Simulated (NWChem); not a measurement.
# C₅H₈; SMILES CC(C)=C=C

```xyz
13

C      0.0000     0.0000    -2.2419
C      0.0000     0.0000    -0.9326
C      0.0000     0.0000     0.3821
C      0.0000     1.2823     1.1705
C      0.0000    -1.2823     1.1705
H      0.9346     0.0000    -2.8149
H     -0.9346     0.0000    -2.8149
H      0.0000     2.1653     0.5179
H      0.8862     1.3342     1.8257
H     -0.8862     1.3342     1.8257
H      0.8862    -1.3342     1.8257
H      0.0000    -2.1653     0.5179
H     -0.8862    -1.3342     1.8257
```
Atoms are numbered in this order, from 1.

Computed with NWChem. Pople sets run with spherical d functions. The geometry was optimised at PBE0/def2-SVP.

Order these runs by computing time, cheapest first, and give rough ratios: B3LYP/def2-SVPD; B3LYP/def2-SVP; B3LYP/STO-3G.

B3LYP/STO-3G (1), B3LYP/def2-SVP (3), B3LYP/def2-SVPD (10). Ratios are rough, from one shared machine; the cheapest took very roughly 2.3 core-seconds. What differs between the cheapest and the dearest: highest occupied level (eV) -4.89 → -6.69; orbital gap (eV) 8.32 → 6.94; dipole (D) 0.52 → 0.61.
